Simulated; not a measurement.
**AlSiNH6O (SMILES O[SiH2][NH][AlH2]): PBE0/6-31G(d) (spherical functions)**

What is the vertical singlet–triplet gap of AlSiNH6O at PBE0/6-31G* (spherical functions)? 

Program for the calculation: unnamed code.

130 further runs of the same task are left out: 130 set aside as unsound or not needed. Runs told in other sessions of the task aren't counted.

## 1. The system as given

The species is AlSiNH6O (10 atoms), meant as a singlet with charge 0. As SMILES, `O[SiH2][NH][AlH2]`. Geometry: relaxed at PBE0-D4/def2-TZVP. This is one conformer, not always the lowest.

Bond lengths: O1–Si2 1.650 Å, Si2–N3 1.711 Å, N3–Al4 1.785 Å, O1–H5 0.958 Å, Si2–H6 1.486 Å, Si2–H7 1.491 Å, N3–H8 1.013 Å, Al4–H9 1.580 Å, Al4–H10 1.583 Å. Some angles: O1–Si2–N3 109.6°, Si2–N3–Al4 128.8°, O1–Si2–H6 111.3°, O1–Si2–H7 107.7°, N3–Si2–H6 106.5°, N3–Si2–H7 112.1°, Si2–O1–H5 117.1°, Si2–N3–H8 114.7°, Al4–N3–H8 116.5°, N3–Al4–H9 118.3°.

## 2. A single-point energy at PBE0/6-31G(d) (spherical functions)

The input, run.yaml:

```yaml
crystal:
  periodic: [false, false, false]
  atoms:
    - {symbol: O, position_ang: [-1.817400, -0.693800, -1.056500]}
    - {symbol: Si, position_ang: [-0.576600, 0.373900, -0.851600]}
    - {symbol: "N", position_ang: [0.693300, -0.382300, 0.009600]}
    - {symbol: Al, position_ang: [1.233300, -0.094800, 1.686300]}
    - {symbol: H, position_ang: [-2.399800, -0.547900, -1.803100]}
    - {symbol: H, position_ang: [-1.000200, 1.543800, -0.039500]}
    - {symbol: H, position_ang: [-0.142800, 0.831300, -2.203200]}
    - {symbol: H, position_ang: [1.159400, -1.127800, -0.493000]}
    - {symbol: H, position_ang: [0.508400, 1.030600, 2.525200]}
    - {symbol: H, position_ang: [2.425400, -0.984200, 2.228700]}
basis:
  gaussian: {orbitals: 6-31G_st_-spherical.json}
hamiltonian: {xc: {name: PBE0}}
accuracy: high
output: {orbitals: {seedname: orbitals}}
```

The basis set 6-31G* is read from a file made from the Basis Set Exchange's data (not shown).

Launch:

```
$ dft run run.yaml --threads 1 --pin off --max-ram 3480MiB --events-out events.jsonl --progress --plain --runs-dir runs
```

Log:

```text
Warning: RAYON_NUM_THREADS=1 ignored (pool sized by the plan → 1); use --threads N
Functional definition: PBE0
  name "PBE0"
  parameter a = 0.25
  parameter kappa = 0.804
  parameter beta = 0.06672455060314922
  exchange = (1 - a)*pbe_x(kappa = kappa, mu = beta*pi^2/3) + a*exact_x
  correlation = pbe_c(beta = beta)
1750 factors; integrals over basis functions are off by at most 4.4e-9 eV
mean field evaluation 1: about -18090.4608 eV, gradient 6.9e1 eV
mean field evaluation 2: about -18070.1200 eV, gradient 1.1e2 eV
mean field evaluation 4: about -18099.4706 eV, gradient 7.7e0 eV
mean field evaluation 8: about -18099.8000 eV, gradient 3.0e-1 eV
mean field evaluation 16: about -18099.8002 eV, gradient 1.1e-5 eV
mean field -18099.80024335 eV, -665.1553904578 hartree, gradient 2.9e-8 eV, S^2 0.000000; 0 other end points of the search recorded, 0 dependent functions left out
reference -18099.80024693 eV, -665.1553905894 hartree; 24, 24 occupied and 52, 52 virtual orbitals, 1750 factors
Total energy: -18099.80024693 eV, -665.1553905894 hartree
```

Run time: 6.9 s. Hardware: 1 thread of Arm Neoverse V2, shared host; peak memory 0.26 GiB.

## 3. The triplet at the same level

The input, molecule.yaml:

```yaml
crystal:
  periodic: [false, false, false]
  atoms:
    - {symbol: O, position_ang: [-1.817400, -0.693800, -1.056500]}
    - {symbol: Si, position_ang: [-0.576600, 0.373900, -0.851600]}
    - {symbol: N, position_ang: [0.693300, -0.382300, 0.009600]}
    - {symbol: Al, position_ang: [1.233300, -0.094800, 1.686300]}
    - {symbol: H, position_ang: [-2.399800, -0.547900, -1.803100]}
    - {symbol: H, position_ang: [-1.000200, 1.543800, -0.039500]}
    - {symbol: H, position_ang: [-0.142800, 0.831300, -2.203200]}
    - {symbol: H, position_ang: [1.159400, -1.127800, -0.493000]}
    - {symbol: H, position_ang: [0.508400, 1.030600, 2.525200]}
    - {symbol: H, position_ang: [2.425400, -0.984200, 2.228700]}
basis:
  gaussian:
    orbitals: 6-31G_st_-spherical.json
magnetization:
  spin_polarized: true
  initial_magnetization: 2
hamiltonian:
  xc: pbe0
accuracy: high
output: {orbitals: {seedname: orbitals}}
```

The basis set 6-31G* is read from a file made from the Basis Set Exchange's data (not shown).

Launch:

```
$ dft run molecule.yaml --threads 1 --pin off --max-ram 3480MiB --events-out events.jsonl --progress --plain --runs-dir runs
```

Log:

```text
Warning: RAYON_NUM_THREADS=1 ignored (pool sized by the plan → 1); use --threads N
Functional definition: PBE0
  name "PBE0"
  parameter a = 0.25
  parameter kappa = 0.804
  parameter beta = 0.06672455060314922
  exchange = (1 - a)*pbe_x(kappa = kappa, mu = beta*pi^2/3) + a*exact_x
  correlation = pbe_c(beta = beta)
1750 factors; integrals over basis functions are off by at most 4.4e-9 eV
mean field evaluation 1: about -18084.2379 eV, gradient 5.0e1 eV
mean field evaluation 2: about -18058.1754 eV, gradient 8.5e1 eV
mean field evaluation 4: about -18091.2177 eV, gradient 2.3e1 eV
mean field evaluation 8: about -18094.3584 eV, gradient 1.8e0 eV
mean field evaluation 16: about -18094.4274 eV, gradient 1.2e-2 eV
mean field evaluation 32: about -18094.4274 eV, gradient 1.5e-7 eV
mean field -18094.42740013 eV, -664.9579421113 hartree, gradient 3.9e-8 eV, S^2 2.006062; 4 other end points of the search recorded, 0 dependent functions left out
reference -18094.42740370 eV, -664.9579422425 hartree; 25, 23 occupied and 51, 53 virtual orbitals, 1750 factors
Total energy: -18094.42740370 eV, -664.9579422425 hartree
```

Wall time 23 s (1 thread of Arm Neoverse V2, shared host); peak memory 0.39 GiB.

## 4. Results

Level: PBE0/6-31G* (spherical functions).

| quantity | value |
| --- | --- |
| singlet: total energy | -665.15539 Eh |
| singlet: HOMO energy | -7.80 eV |
| singlet: LUMO energy | -0.78 eV |
| singlet: HOMO–LUMO gap | 7.03 eV |
| triplet: total energy | -664.95794 Eh |
| triplet: HOMO energy (highest over α and β) | -2.85 eV |
| triplet: ⟨S²⟩ | 2.006 |
| vertical energy of the triplet above the singlet | 5.373 eV |

In words: At this shape the triplet lies 5.37 eV (124 kcal/mol) above the singlet.
